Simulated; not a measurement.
**One shape, several levels: doublet [GeH4]+**

We compute a comparison of 6 runs (UB2PLYP/STO-3G, UB3LYP/STO-3G, UBLYP/STO-3G, UCAM-B3LYP/STO-3G, RPA@PBE/STO-3G, UBCCD(T)/STO-3G) of doublet [GeH4]+. 

Program for the calculation: unnamed code.

32 further runs of the same task are left out: 3 that didn't finish, 29 set aside as unsound or not needed.

## Step 1: The system as given

[GeH4]+ has 5 atoms, charge +1, and is taken as a doublet. SMILES of the parent species: `[GeH4]`. The shape is that of a PBE0-D4/def2-TZVP optimisation. That shape belongs to the parent species and isn't relaxed for this state.

Bond lengths: Ge1–H2 1.534 Å, Ge1–H3 1.534 Å, Ge1–H4 1.534 Å, Ge1–H5 1.534 Å. Angles: H2–Ge1–H3 109.5°, H2–Ge1–H4 109.5°, H2–Ge1–H5 109.5°, H3–Ge1–H4 109.5°, H3–Ge1–H5 109.5°, H4–Ge1–H5 109.5°.

## Step 2: A single-point energy at UB2PLYP/STO-3G (run 1)

Input file in.yaml:

```yaml
crystal:
  periodic: [false, false, false]
  atoms:
    - symbol: Ge
      position_ang: [0.000100, 0.000100, -0.000000]
    - symbol: H
      position_ang: [1.148100, -0.756300, 0.680600]
    - symbol: H
      position_ang: [-1.238800, -0.030000, 0.904200]
    - symbol: H
      position_ang: [-0.329200, -0.669100, -1.340600]
    - symbol: H
      position_ang: [0.419800, 1.455400, -0.244100]
basis:
  gaussian:
    orbitals: STO-3G
total_charge: 1
accuracy: high
hamiltonian:
  xc: {name: B2PLYP}
correlation:
  frozen_orbitals: {Ge: 9, H: 0}
magnetization:
  spin_polarized: true
  initial_magnetization: 1
```

Command:

```console
$ dft run in.yaml --threads 1 --pin off --max-ram 2610MiB --events-out events.jsonl --progress --plain --runs-dir runs
```

What it wrote:

```text
Warning: RAYON_NUM_THREADS=1 ignored (pool sized by the plan → 1); use --threads N
Functional definition: B2PLYP
  name "B2PLYP"
  parameter a = 0.53
  parameter c = 0.27
  exchange = (1 - a)*b88_x + a*exact_x
  correlation = (1 - c)*lyp_c + c*(mp2_os + mp2_ss)
287 factors; integrals over basis functions are off by at most 3.8e-9 eV
mean field evaluation 1: about -55910.2411 eV, gradient 9.6e0 eV
mean field evaluation 2: about -55910.2239 eV, gradient 9.6e0 eV
mean field evaluation 4: about -55910.8698 eV, gradient 6.4e-1 eV
mean field evaluation 8: about -55910.8814 eV, gradient 5.3e-2 eV
mean field evaluation 16: about -55910.8826 eV, gradient 1.8e-2 eV
mean field evaluation 32: about -55910.8909 eV, gradient 1.3e-4 eV
mean field evaluation 64: about -55910.8556 eV, gradient 1.5e0 eV
mean field -55910.89089544 eV, -2054.6873426444 hartree, gradient 7.6e-8 eV, S^2 0.758667; 4 other end points of the search recorded, 0 dependent functions left out
9 core orbitals not correlated: weight in the atoms' cores, before any rotation towards them, 1.000 or more for the frozen orbitals, at most 0.000 for the correlated occupied ones
reference -55910.89091182 eV, -2054.6873432463 hartree; 9, 8 occupied and 4, 5 virtual orbitals, 287 factors
second order -1.95777496 eV of doubles, -0.00000000 eV of singles
Total energy: -55911.41951106 eV, -2054.7067689100 hartree
```

Run time: 7.8 s. Hardware: 1 thread of Arm Neoverse V1, shared host; peak memory 0.12 GiB.

## Step 3: A single-point energy at UB3LYP/STO-3G (run 2)

Input file run.yaml:

```yaml
basis:
  gaussian: {orbitals: STO-3G}
crystal:
  periodic: [false, false, false]
  atoms:
    - {symbol: Ge, position_ang: [0.000100, 0.000100, -0.000000]}
    - {symbol: H, position_ang: [1.148100, -0.756300, 0.680600]}
    - {symbol: H, position_ang: [-1.238800, -0.030000, 0.904200]}
    - {symbol: H, position_ang: [-0.329200, -0.669100, -1.340600]}
    - {symbol: H, position_ang: [0.419800, 1.455400, -0.244100]}
total_charge: 1
magnetization: {spin_polarized: true, initial_magnetization: 1}
hamiltonian: {xc: {name: B3LYP}}
accuracy: high
```

Command:

```console
$ dft run run.yaml --threads 1 --pin off --max-ram 2610MiB --events-out events.jsonl --progress --plain --runs-dir runs
```

What it wrote:

```text
Warning: RAYON_NUM_THREADS=1 ignored (pool sized by the plan → 1); use --threads N
Functional definition: B3LYP
  name "B3LYP"
  parameter a0 = 0.2
  parameter ax = 0.72
  parameter ac = 0.81
  exchange = (1 - a0 - ax)*slater_x + ax*b88_x + a0*exact_x
  correlation = (1 - ac)*vwn_rpa_c + ac*lyp_c
287 factors; integrals over basis functions are off by at most 3.8e-9 eV
mean field evaluation 1: about -55908.4325 eV, gradient 3.9e1 eV
mean field evaluation 2: about -55914.1254 eV, gradient 2.7e1 eV
mean field evaluation 4: about -55920.9384 eV, gradient 1.9e0 eV
mean field evaluation 8: about -55921.0643 eV, gradient 2.2e-1 eV
mean field evaluation 16: about -55921.0354 eV, gradient 2.6e-3 eV
mean field evaluation 32: about -55921.0354 eV, gradient 9.9e-8 eV
mean field -55921.03536138 eV, -2055.0601448916 hartree, gradient 9.9e-8 eV, S^2 0.751833; 2 other end points of the search recorded, 0 dependent functions left out
reference -55921.03538690 eV, -2055.0601458293 hartree; 18, 17 occupied and 4, 5 virtual orbitals, 287 factors
Total energy: -55921.03538690 eV, -2055.0601458293 hartree
```

It took 2.7 s on 1 thread of Arm Neoverse V1, shared host; peak memory 0.12 GiB.

Runs 3 to 5 aren't shown in full; the table further down has their settings and results.

## Step 4: A single-point energy at UBCCD(T)/STO-3G (run 6)

Input file input.yaml:

```yaml
crystal:
  periodic: [false, false, false]
  atoms:
    - {symbol: Ge, position_ang: [0.000100, 0.000100, -0.000000]}
    - {symbol: H, position_ang: [1.148100, -0.756300, 0.680600]}
    - {symbol: H, position_ang: [-1.238800, -0.030000, 0.904200]}
    - {symbol: H, position_ang: [-0.329200, -0.669100, -1.340600]}
    - {symbol: H, position_ang: [0.419800, 1.455400, -0.244100]}
basis:
  gaussian:
    orbitals: STO-3G
total_charge: 1
magnetization:
  spin_polarized: true
  initial_magnetization: 1
correlation:
  method: bccd_t
  frozen_orbitals: {Ge: 9, H: 0}
accuracy: high
scf:
  omitted_lower_state_checks: [cluster_reference, increment]
```

Command:

```console
$ dft run input.yaml --threads 1 --pin off --max-ram 2610MiB --events-out events.jsonl --progress --plain --runs-dir runs
```

What it wrote (excerpt; [...] marks lines left out):

```text
Warning: RAYON_NUM_THREADS=1 ignored (pool sized by the plan → 1); use --threads N
Functional definition: HF
  name "HF"
[...]
287 factors; integrals over basis functions are off by at most 3.8e-9 eV
[...]
mean field -55883.67949947 eV, -2053.6873422869 hartree, gradient 1.5e-8 eV, S^2 0.762163; 10 other end points of the search recorded, 0 dependent functions left out
9 core orbitals not correlated: weight in the atoms' cores, before any rotation towards them, 1.000 or more for the frozen orbitals, at most 0.000 for the correlated occupied ones
reference -55883.67949947 eV, -2053.6873422869 hartree; 9, 8 occupied and 4, 5 virtual orbitals, 287 factors
second order -1.10614297 eV of doubles, -0.00000000 eV of singles
cycle   1  -1.47913596 eV  change   -3.7e-1 eV  update   5.9e-2
[...]
cycle  37  -1.74913337 eV  change  -3.0e-11 eV  update  7.5e-10
perturbative correction -0.02910868 eV, -0.0010697242 hartree
Total energy: -55885.45774151 eV, -2053.7526914767 hartree
Checks for a lower state left out: cluster_reference, increment
```

It took 0.68 s on 1 thread of Arm Neoverse V1, shared host.

## Step 5: The series

```
run              level  frozen core orbitals   energy (Eh)   ⟨S²⟩  wall time
  1     UB2PLYP/STO-3G                     9  -2054.706769  0.759      7.8 s
  2      UB3LYP/STO-3G                     –  -2055.060146  0.752      2.7 s
  3       UBLYP/STO-3G                     –  -2054.978886  0.751      4.5 s
  4  UCAM-B3LYP/STO-3G                     –  -2055.105182  0.753      3.3 s
  5     RPA@PBE/STO-3G                     9  -2053.828602  0.750      6.9 s
  6    UBCCD(T)/STO-3G                     9  -2053.752691  0.762     0.68 s
```

## Step 6: What came out

| quantity | value |
| --- | --- |
| run 6: total energy | -2053.75269 Eh |
| run 6: correlation energy (9 core orbitals frozen) | -65.3 mEh |
| run 6: (T) correction | -1.07 mEh |
| run 6: ⟨S²⟩ of the reference determinant | 0.762 |

In words: Totals of different functionals can't be ranked against each other. In runs 1, 2, 3, 4, 5, 6 the basis is minimal, so the values are rough. All runs together took 26 s, the longest 7.8 s.
